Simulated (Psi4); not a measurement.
# NaI (Sodium Iodide) at wB97X-D/def2-SVP (core potential, sweep point 1)

What is the vertical singlet–triplet gap of NaI (Sodium Iodide) at wB97X-D/def2-SVP (core potential, sweep point 1)? 

Program for the calculation: Psi4 1.11.

## (1) Starting point

NaI: 2 atoms, total charge 0, spin state singlet. SMILES: `[Na][I]`. Geometry: a GFN2-xTB relaxation, a rough one for these elements and not checked as a minimum.

Bond lengths: Na1–I2 2.803 Å.

## (2) A single-point energy at wB97X-D/def2-SVP (core potential, sweep point 1)

File calc.py:

```python
import psi4

psi4.set_memory(1600000000)
psi4.set_num_threads(1)
psi4.core.set_output_file('output.dat', False)

molecule = psi4.geometry("""
0 1
Na     0.000000     0.000000     0.000000
I      0.000000     0.000000     2.803120
symmetry c1
""")

psi4.set_options({
    'basis': 'def2-SVP',
    'puream': True,
    'scf_type': 'pk',
    'dft_radial_points': 99,
    'dft_spherical_points': 590,
})

result = psi4.energy('wb97x-d')
print(f'total energy {result:.8f} hartree = {result * 27.211386:.5f} eV')
for k, v in sorted(psi4.core.scalar_variables().items()):
    print(f'{k:45s} {v:18.10f}')
```

Started as:

```console
$ python calc.py
```

output.dat:

```text
[...]
    !!!  WARNING: ECP capability is in beta. Please check occupations closely.  !!!
[...]
  Running in c1 symmetry.
[...]
  Nuclear repulsion =   51.914913715520569
[...]
  Multiplicity = 1
[...]
  Nalpha       = 18
  Nbeta        = 18
[...]
    Number of basis functions: 41
[...]
   @RKS iter   1:  -459.86425574947856   -3.20519e+00   1.33544e-02 DIIS/ADIIS
[...]
   @RKS iter   7:  -460.07864367251142   -9.85236e-08   4.65503e-07 DIIS
[...]
    Orbital Energies [Eh]
    ---------------------
    Doubly Occupied:
       1A    -38.658276     2A     -6.864185     3A     -4.878641
       4A     -4.875417     5A     -4.875417     6A     -2.386863
       7A     -1.913049     8A     -1.911856     9A     -1.911856
      10A     -1.909047    11A     -1.909045    12A     -1.305574
      13A     -1.305574    14A     -1.304165    15A     -0.683884
      16A     -0.291394    17A     -0.270885    18A     -0.270885
[...]
  @RKS Final Energy:  -460.07864367251142
   => Energetics <=
    Nuclear Repulsion Energy =             51.9149137155205693
    One-Electron Energy =                -851.4990846478540334
    Two-Electron Energy =                 365.4259052403026544
    DFT Exchange-Correlation Energy =     -25.9191273556817521
    Empirical Dispersion Energy =          -0.0012506247988244
    VV10 Nonlocal Energy =                  0.0000000000000000
    Total Energy =                       -460.0786436725114186
[...]
 Multipole Moments:
 ------------------------------------------------------------------------------------
     Multipole            Electronic (a.u.)      Nuclear  (a.u.)        Total (a.u.)
 ------------------------------------------------------------------------------------
 L = 1.  Multiply by 2.5417464519 to convert [e a0] to [Debye]
 Dipole X            :          0.0000000            0.0000000            0.0000000
 Dipole Y            :         -0.0000002            0.0000000           -0.0000002
 Dipole Z            :         25.2012920          -29.0206525           -3.8193605
 Magnitude           :                                                    3.8193605
[...]
```

The script printed:

```text
total energy -460.07864367 hartree = -12519.37756 eV
CURRENT ENERGY                                   -460.0786436725
CURRENT REFERENCE ENERGY                         -460.0786436725
DD SOLVATION ENERGY                                 0.0000000000
DFT FUNCTIONAL TOTAL ENERGY                      -460.0773930477
DFT TOTAL ENERGY                                 -460.0786436725
DFT VV10 ENERGY                                     0.0000000000
DFT XC ENERGY                                     -25.9191273557
DISPERSION CORRECTION ENERGY                       -0.0012506248
GRID ELECTRONS ALPHA                               17.9999992451
GRID ELECTRONS BETA                                17.9999992451
GRID ELECTRONS TOTAL                               35.9999984902
NUCLEAR REPULSION ENERGY                           51.9149137155
ONE-ELECTRON ENERGY                              -851.4990846479
PCM POLARIZATION ENERGY                             0.0000000000
PE ENERGY                                           0.0000000000
SCF ITERATION ENERGY                             -460.0786436725
SCF ITERATIONS                                      7.0000000000
SCF TOTAL ENERGY                                 -460.0786436725
TWO-ELECTRON ENERGY                               365.4259052403
WB97X-D DISPERSION CORRECTION ENERGY               -0.0012506248
XC GRID RADIAL POINTS                              99.0000000000
XC GRID SPHERICAL POINTS                          590.0000000000
XC GRID TOTAL POINTS                           108716.0000000000
```

Run time: 2 s. Hardware: 1 thread of AMD EPYC 9R45 (Zen 5), shared host; peak memory 0.31 GiB.

## (3) The triplet

File run.py:

```python
import psi4

psi4.set_memory('1600 MB')
psi4.set_num_threads(1)
psi4.set_output_file('run.log', False)

mol = psi4.geometry("""
0 3
Na     0.000000     0.000000     0.000000
I      0.000000     0.000000     2.803120
symmetry c1
""")

psi4.set_options({
    'basis': 'def2-SVP',
    'reference': 'uks',
    'puream': True,
    'scf_type': 'pk',
    'dft_radial_points': 99,
    'dft_spherical_points': 590,
    'maxiter': 150,
})

energy_value = psi4.energy("wb97x-d")
print('E =', round(energy_value, 9))
for k, v in sorted(psi4.core.scalar_variables().items()):
    print(f'{k:45s} {v:18.10f}')
```

Started as:

```console
$ python run.py
```

run.log:

```text
[...]
    !!!  WARNING: ECP capability is in beta. Please check occupations closely.  !!!
[...]
  Running in c1 symmetry.
[...]
  Nuclear repulsion =   51.914913715520569
[...]
  Multiplicity = 3
[...]
  Nalpha       = 19
  Nbeta        = 17
[...]
    Number of basis functions: 41
[...]
   @UKS iter   1:  -459.81314379038571   -3.15408e+00   9.55761e-03 ADIIS/DIIS
[...]
   @UKS iter  12:  -459.94024592308801   -2.62813e-07   2.21859e-07 DIIS
[...]
   @S^2 Observed:                2.001740526E+00
[...]
    Orbital Energies [Eh]
    ---------------------
    Alpha Occupied:
       1A    -38.596410     2A     -7.028092     3A     -5.054801
       4A     -5.033666     5A     -5.032180     6A     -2.330739
       7A     -2.086579     8A     -2.081325     9A     -2.079966
      10A     -2.063210    11A     -2.063072    12A     -1.250099
      13A     -1.249178    14A     -1.248886    15A     -0.849287
      16A     -0.447610    17A     -0.421360    18A     -0.405604
      19A     -0.156862
    Alpha Virtual:
      20A      0.047893    21A      0.052493    22A      0.076622
      23A      0.114585    24A      0.271508    25A      0.282371
[...]
  @UKS Final Energy:  -459.94024592308801
   => Energetics <=
    Nuclear Repulsion Energy =             51.9149137155205693
    One-Electron Energy =                -848.0915186478375745
    Two-Electron Energy =                 362.0777575638209669
    DFT Exchange-Correlation Energy =     -25.8401479297931402
    Empirical Dispersion Energy =          -0.0012506247988244
    VV10 Nonlocal Energy =                  0.0000000000000000
    Total Energy =                       -459.9402459230880140
[...]
 Multipole Moments:
 ------------------------------------------------------------------------------------
     Multipole            Electronic (a.u.)      Nuclear  (a.u.)        Total (a.u.)
 ------------------------------------------------------------------------------------
 L = 1.  Multiply by 2.5417464519 to convert [e a0] to [Debye]
 Dipole X            :         -0.0000319            0.0000000           -0.0000319
 Dipole Y            :         -0.0001049            0.0000000           -0.0001049
 Dipole Z            :         30.5338018          -29.0206525            1.5131493
 Magnitude           :                                                    1.5131493
[...]
```

Standard output:

```text
E = -459.940245923
CURRENT ENERGY                                   -459.9402459231
CURRENT REFERENCE ENERGY                         -459.9402459231
DD SOLVATION ENERGY                                 0.0000000000
DFT FUNCTIONAL TOTAL ENERGY                      -459.9389952983
DFT TOTAL ENERGY                                 -459.9402459231
DFT VV10 ENERGY                                     0.0000000000
DFT XC ENERGY                                     -25.8401479298
DISPERSION CORRECTION ENERGY                       -0.0012506248
GRID ELECTRONS ALPHA                               18.9999992246
GRID ELECTRONS BETA                                16.9999992783
GRID ELECTRONS TOTAL                               35.9999985028
NUCLEAR REPULSION ENERGY                           51.9149137155
ONE-ELECTRON ENERGY                              -848.0915186478
PCM POLARIZATION ENERGY                             0.0000000000
PE ENERGY                                           0.0000000000
SCF ITERATION ENERGY                             -459.9402459231
SCF ITERATIONS                                     12.0000000000
SCF TOTAL ENERGY                                 -459.9402459231
TWO-ELECTRON ENERGY                               362.0777575638
WB97X-D DISPERSION CORRECTION ENERGY               -0.0012506248
XC GRID RADIAL POINTS                              99.0000000000
XC GRID SPHERICAL POINTS                          590.0000000000
XC GRID TOTAL POINTS                           108716.0000000000
```

Wall time 3 s (1 thread of AMD EPYC 9R45 (Zen 5), shared host); peak memory 0.31 GiB.

## (4) Summary of results

At wB97X-D/def2-SVP (core potential, sweep point 1):

```
                                        quantity          value
                           singlet: total energy  -460.07864 Eh
                          singlet: dipole moment         9.71 D
                            singlet: HOMO energy       -7.37 eV
                            singlet: LUMO energy       -0.46 eV
                          singlet: HOMO–LUMO gap        6.91 eV
                      singlet: dispersion energy   -3.28 kJ/mol
                           triplet: total energy  -459.94025 Eh
                          triplet: dipole moment         3.85 D
     triplet: HOMO energy (highest over α and β)       -4.27 eV
                      triplet: dispersion energy   -3.28 kJ/mol
                                   triplet: ⟨S²⟩          2.002
vertical energy of the triplet above the singlet       3.766 eV
```

In words: At this shape the triplet lies 3.77 eV (87 kcal/mol) above the singlet.
